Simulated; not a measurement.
**RPA@PBE/def2-SVP (core potential) run of InSiH3OF (SMILES [F][In][O][SiH3])**

What is the vertical doublet–quartet gap of InSiH3OF at RPA@PBE/def2-SVP (core potential)? 

Program for the calculation: unnamed code.

99 further runs of the same task are left out: 99 set aside as unsound or not needed. Runs told in other sessions of the task aren't counted.

## Step 1: Starting point

InSiH3OF: 7 atoms, total charge 0, spin state doublet. SMILES: `[F][In][O][SiH3]`. Geometry: relaxed at PBE0-D4/def2-TZVP. This is one conformer, not always the lowest.

Bond lengths: F1–In2 1.963 Å, In2–O3 1.987 Å, O3–Si4 1.637 Å, Si4–H5 1.488 Å, Si4–H6 1.490 Å, Si4–H7 1.490 Å. Angles: F1–In2–O3 115.7°, In2–O3–Si4 134.9°, O3–Si4–H5 108.3°, O3–Si4–H6 111.6°, O3–Si4–H7 111.5°, H5–Si4–H6 108.7°, H5–Si4–H7 108.7°, H6–Si4–H7 107.9°.

## Step 2: A single-point energy at RPA@PBE/def2-SVP (core potential)

The input, in.yaml:

```yaml
crystal:
  periodic: [false, false, false]
  atoms:
    - {symbol: F, position_ang: [-0.133500, -2.447500, 1.820600]}
    - {symbol: In, position_ang: [-0.761200, -2.248400, -0.028200]}
    - {symbol: O, position_ang: [-0.475400, -0.461700, -0.849100]}
    - {symbol: Si, position_ang: [0.186800, 0.948700, -0.346200]}
    - {symbol: H, position_ang: [0.075900, 1.937000, -1.452700]}
    - {symbol: H, position_ang: [-0.518200, 1.488800, 0.850500]}
    - {symbol: H, position_ang: [1.625500, 0.783000, 0.005100]}
basis:
  gaussian: {orbitals: def2-SVP}
hamiltonian: {xc: pbe}
magnetization: {spin_polarized: true, initial_magnetization: 1}
correlation: {method: rpa, frozen_orbitals: {F: 1, H: 0, In: 4, O: 1, Si: 5}}
accuracy: high
```

Command:

```
dft run in.yaml --threads 1 --pin off --max-ram 3480MiB --events-out events.jsonl --progress --plain --runs-dir runs
```

The program printed:

```text
Warning: RAYON_NUM_THREADS=1 ignored (pool sized by the plan → 1); use --threads N
Functional definition: PBE
  name "PBE"
  parameter kappa = 0.804
  parameter beta = 0.06672455060314922
  exchange = pbe_x(kappa = kappa, mu = beta*pi^2/3)
  correlation = pbe_c(beta = beta)
1966 factors; integrals over basis functions are off by at most 6.7e-9 eV
mean field evaluation 1: about -17839.7327 eV, gradient 5.2e1 eV
mean field evaluation 2: about -17839.7259 eV, gradient 5.2e1 eV
mean field evaluation 4: about -17846.0978 eV, gradient 3.0e1 eV
mean field evaluation 8: about -17850.0896 eV, gradient 2.4e-1 eV
mean field evaluation 16: about -17850.0866 eV, gradient 3.1e-5 eV
mean field evaluation 32: about -17849.3340 eV, gradient 2.5e0 eV
mean field evaluation 64: about -17850.0877 eV, gradient 2.6e-1 eV
mean field -17850.08660508 eV, -655.9785835136 hartree, gradient 4.7e-8 eV, S^2 0.751592; 3 other end points of the search recorded, 0 dependent functions left out
11 core orbitals not correlated: weight in the atoms' cores, before any rotation towards them, 1.000 or more for the frozen orbitals, at most 0.000 for the correlated occupied ones
reference -17794.81742493 eV, -653.9474786055 hartree; 17, 16 occupied and 59, 60 virtual orbitals, 1966 factors
Total energy: -17818.85084245 eV, -654.8306904091 hartree
```

Wall time 14 s (1 thread of Intel Xeon 6975P-C (Granite Rapids), shared host); peak memory 0.46 GiB.

## Step 3: The quartet at the same level

The input, run.yaml:

```yaml
crystal:
  periodic: [false, false, false]
  atoms:
    - {symbol: F, position_ang: [-0.133500, -2.447500, 1.820600]}
    - {symbol: In, position_ang: [-0.761200, -2.248400, -0.028200]}
    - {symbol: O, position_ang: [-0.475400, -0.461700, -0.849100]}
    - {symbol: Si, position_ang: [0.186800, 0.948700, -0.346200]}
    - {symbol: H, position_ang: [0.075900, 1.937000, -1.452700]}
    - {symbol: H, position_ang: [-0.518200, 1.488800, 0.850500]}
    - {symbol: H, position_ang: [1.625500, 0.783000, 0.005100]}
basis:
  gaussian:
    orbitals: def2-SVP
magnetization:
  spin_polarized: true
  initial_magnetization: 3
hamiltonian:
  xc: pbe
correlation:
  method: rpa
  frozen_orbitals: {F: 1, H: 0, In: 4, O: 1, Si: 5}
accuracy: high
```

Command:

```
dft run run.yaml --threads 1 --pin off --max-ram 3480MiB --events-out events.jsonl --progress --plain --runs-dir runs
```

The program printed, shortened:

```text
Warning: RAYON_NUM_THREADS=1 ignored (pool sized by the plan → 1); use --threads N
[... 2 set-up lines as earlier in the session ...]
[...]
1966 factors; integrals over basis functions are off by at most 6.7e-9 eV
[...]
mean field -17844.85789353 eV, -655.7864319081 hartree, gradient 2.0e-8 eV, S^2 3.753887; 8 other end points of the search recorded, 0 dependent functions left out
11 core orbitals not correlated: weight in the atoms' cores, before any rotation towards them, 1.000 or more for the frozen orbitals, at most 0.000 for the correlated occupied ones
reference -17788.48328017 eV, -653.7147030793 hartree; 18, 15 occupied and 58, 61 virtual orbitals, 1966 factors
Total energy: -17813.92217607 eV, -654.6495652603 hartree
```

It took 34 s on 1 thread of Intel Xeon 6975P-C (Granite Rapids), shared host; peak memory 0.53 GiB.

## Step 4: Outcome

At RPA@PBE/def2-SVP (core potential), 11 core orbitals frozen:

| quantity | value |
| --- | --- |
| doublet: total energy | -654.83069 Eh |
| doublet: RPA correlation energy (valence) | -883.2 mEh |
| doublet: ⟨S²⟩ of the reference determinant | 0.752 |
| quartet: total energy | -654.64957 Eh |
| quartet: RPA correlation energy (valence) | -934.9 mEh |
| quartet: ⟨S²⟩ of the reference determinant | 3.754 |
| vertical energy of the quartet above the doublet | 4.929 eV |

In words: At this shape the quartet lies 4.93 eV (114 kcal/mol) above the doublet.
